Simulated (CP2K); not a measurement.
**CH6FNSi (SMILES NC(F)[SiH3]): GFN2-xTB**

Aim: the vertical ionisation energy of CH6FNSi at GFN2-xTB, from 2 runs. 

The results are computed with CP2K 2026.2.

3 further runs of the same task are left out: 1 that didn't finish, 2 set aside as unsound or not needed.

## (1) The molecule

CH6FNSi: 10 atoms, total charge 0, spin state singlet. As SMILES, `NC(F)[SiH3]`. Geometry: relaxed at PBE0-D4/def2-TZVP. This is one conformer, not always the lowest.

Bond lengths: N1–C2 1.404 Å, C2–F3 1.424 Å, C2–Si4 1.905 Å, N1–H5 1.010 Å, N1–H6 1.011 Å, C2–H7 1.095 Å, Si4–H8 1.488 Å, Si4–H9 1.485 Å, Si4–H10 1.484 Å. Some angles: N1–C2–F3 112.9°, N1–C2–Si4 111.4°, F3–C2–Si4 107.5°, N1–C2–H7 109.0°, F3–C2–H7 104.9°, Si4–C2–H7 111.0°, C2–N1–H5 113.5°, C2–N1–H6 113.8°, C2–Si4–H8 108.0°, C2–Si4–H9 109.4°.

## (2) A single-point energy at GFN2-xTB

Input file gas.inp:

```
&GLOBAL
 PROJECT gas
 RUN_TYPE ENERGY
 PRINT_LEVEL MEDIUM
&END GLOBAL

&FORCE_EVAL
 METHOD Quickstep
 &DFT
  &QS
   METHOD XTB
   EPS_DEFAULT 1.0E-10
   &XTB
    GFN_TYPE TBLITE
    &TBLITE
     METHOD GFN2
    &END TBLITE
    CHECK_ATOMIC_CHARGES F
   &END XTB
  &END QS
  &POISSON
   PERIODIC NONE
   POISSON_SOLVER ANALYTIC
  &END POISSON
  &SCF
   SCF_GUESS ATOMIC
   EPS_SCF 1.0E-06
   MAX_SCF 150
   ADDED_MOS 2
   &DIAGONALIZATION
    ALGORITHM STANDARD
   &END DIAGONALIZATION
   &MIXING
    METHOD DIRECT_P_MIXING
    ALPHA 0.4
   &END MIXING
   &SMEAR ON
    METHOD FERMI_DIRAC
    ELECTRONIC_TEMPERATURE [K] 300
   &END SMEAR
  &END SCF
  &PRINT
   &MOMENTS
    PERIODIC F
    REFERENCE COM
    MAX_MOMENT 1
   &END MOMENTS
   &MO ON
    ENERGIES T
    OCCUPATION_NUMBERS T
    NDIGITS 6
    &EACH
     QS_SCF 0
    &END EACH
    ADD_LAST NUMERIC
   &END MO
   &HIRSHFELD OFF
   &END HIRSHFELD
  &END PRINT
 &END DFT
 &SUBSYS
  &CELL
   ABC 12.6 13.8 13.4
   PERIODIC NONE
  &END CELL
  &COORD
   SCALED T
   N    0.44389683   0.57721014   0.41628731
   C    0.53634127   0.53172464   0.45124254
   F    0.60414286   0.49989130   0.37280970
   Si   0.50364286   0.42167391   0.53139179
   H    0.39585714   0.53271739   0.37698881
   H    0.45784127   0.63860870   0.37725746
   H    0.58359524   0.58445652   0.49308582
   H    0.42540476   0.36139130   0.47608582
   H    0.45645238   0.45438406   0.62719030
   H    0.60131746   0.36473913   0.55097388
  &END COORD
 &END SUBSYS
&END FORCE_EVAL
```

The run is started by

```bash
$ OMP_NUM_THREADS=1 cp2k.psmp -i gas.inp > gas.out 2>&1
```

What it wrote:

```text
CP2K| version string:                                       CP2K version 2026.2
[...]
 GLOBAL| Method name                                                        CP2K
[...]
 GLOBAL| Run type                                                         ENERGY
[...]
                             - Atoms:                                         10
[...]
                             - Spherical basis functions:                     27
[...]
 Number of electrons:                                                         26
[...]
  *** SCF run converged in    16 steps ***
[...]
  Fermi energy:                                                -0.22720520842413
[...]
 TB_DIPOLE| Moment [Debye]         -1.62975507      -0.37241882       1.75203782
 TB_DIPOLE| Derivative [a.u.]       0.00000000       0.00000000       0.00000000
[...]
 ENERGY| Total FORCE_EVAL ( QS ) energy [hartree]            -14.566914786484197
[...]
```

It took 1.4 s on 1 thread of Intel Xeon at 2.70GHz, shared host; peak memory 0.19 GiB.

## (3) The doublet cation

Input file run.inp:

```
&GLOBAL
   PROJECT_NAME run
   RUN_TYPE ENERGY
   PRINT_LEVEL MEDIUM
&END GLOBAL
&FORCE_EVAL
   METHOD Quickstep
   &DFT
      CHARGE 1
      MULTIPLICITY 2
      UKS T
      &QS
         METHOD XTB
         EPS_DEFAULT 1.0E-10
         &XTB
            GFN_TYPE TBLITE
            &TBLITE
               METHOD GFN2
            &END TBLITE
            CHECK_ATOMIC_CHARGES F
         &END XTB
      &END QS
      &POISSON
         PERIODIC NONE
         POISSON_SOLVER ANALYTIC
      &END POISSON
      &SCF
         SCF_GUESS ATOMIC
         EPS_SCF 1.0E-06
         MAX_SCF 150
         ADDED_MOS 2
         &DIAGONALIZATION
            ALGORITHM STANDARD
         &END DIAGONALIZATION
         &MIXING
            METHOD DIRECT_P_MIXING
            ALPHA 0.4
         &END MIXING
         &SMEAR ON
            METHOD FERMI_DIRAC
            ELECTRONIC_TEMPERATURE [K] 300
            FIXED_MAGNETIC_MOMENT 1.0
         &END SMEAR
      &END SCF
      ! extra output
      &PRINT
         &MOMENTS
            PERIODIC F
            REFERENCE COM
            MAX_MOMENT 1
         &END MOMENTS
         &MO ON
            ENERGIES T
            OCCUPATION_NUMBERS T
            NDIGITS 6
            &EACH
               QS_SCF 0
            &END EACH
            ADD_LAST NUMERIC
         &END MO
         &HIRSHFELD OFF
         &END HIRSHFELD
      &END PRINT
   &END DFT
   &SUBSYS
      &CELL
         ABC 12.6 13.8 13.4
         PERIODIC NONE
      &END CELL
      &COORD
         SCALED T
         N    0.44389683   0.57721014   0.41628731
         C    0.53634127   0.53172464   0.45124254
         F    0.60414286   0.49989130   0.37280970
         Si   0.50364286   0.42167391   0.53139179
         H    0.39585714   0.53271739   0.37698881
         H    0.45784127   0.63860870   0.37725746
         H    0.58359524   0.58445652   0.49308582
         H    0.42540476   0.36139130   0.47608582
         H    0.45645238   0.45438406   0.62719030
         H    0.60131746   0.36473913   0.55097388
      &END COORD
   &END SUBSYS
&END FORCE_EVAL
```

The run is started by

```bash
$ OMP_NUM_THREADS=1 cp2k.psmp -i run.inp > run.out 2>&1
```

What it wrote:

```text
CP2K| version string:                                       CP2K version 2026.2
[...]
 GLOBAL| Method name                                                        CP2K
[...]
 GLOBAL| Run type                                                         ENERGY
[...]
                             - Atoms:                                         10
[...]
                             - Spherical basis functions:                     27
[...]
 Number of electrons:                                                         13
[...]
  *** SCF run converged in    36 steps ***
[...]
  Fermi energy:                                                -0.54254762998987
[...]
 TB_DIPOLE| Moment [Debye]         -2.47212635      -0.01084175       2.25999720
 TB_DIPOLE| Derivative [a.u.]       0.00000000       0.00000000       0.00000000
[...]
 ENERGY| Total FORCE_EVAL ( QS ) energy [hartree]            -14.054003517544535
[...]
```

It took 1.5 s on 1 thread of Intel Xeon at 2.70GHz, shared host; peak memory 0.19 GiB.

## (4) Outcome

Level: GFN2-xTB.

| quantity | value |
| --- | --- |
| singlet CH6FNSi: total energy | -14.56691 Eh |
| singlet CH6FNSi: dipole moment (from atomic charges alone) | 2.42 D |
| singlet CH6FNSi: HOMO energy | -10.69 eV |
| singlet CH6FNSi: LUMO energy | -5.28 eV |
| singlet CH6FNSi: HOMO–LUMO gap | 5.41 eV |
| singlet CH6FNSi: dispersion energy | -12.74 kJ/mol |
| doublet cation: total energy | -14.05400 Eh |
| doublet cation: HOMO energy (highest over α and β) | -17.31 eV |
| doublet cation: LUMO energy (lowest over α and β) | -17.15 eV |
| doublet cation: dispersion energy | -9.94 kJ/mol |
| vertical ionisation energy (to the doublet cation) | 13.957 eV |

What this shows: Removing an electron at fixed nuclei costs 13.96 eV (1347 kJ/mol). xTB total energies overstate such differences by several eV unless an empirical shift is taken off; none is applied here. The dipole (singlet CH6FNSi) comes from point charges on the atoms alone, without atomic dipoles, so it is partial.
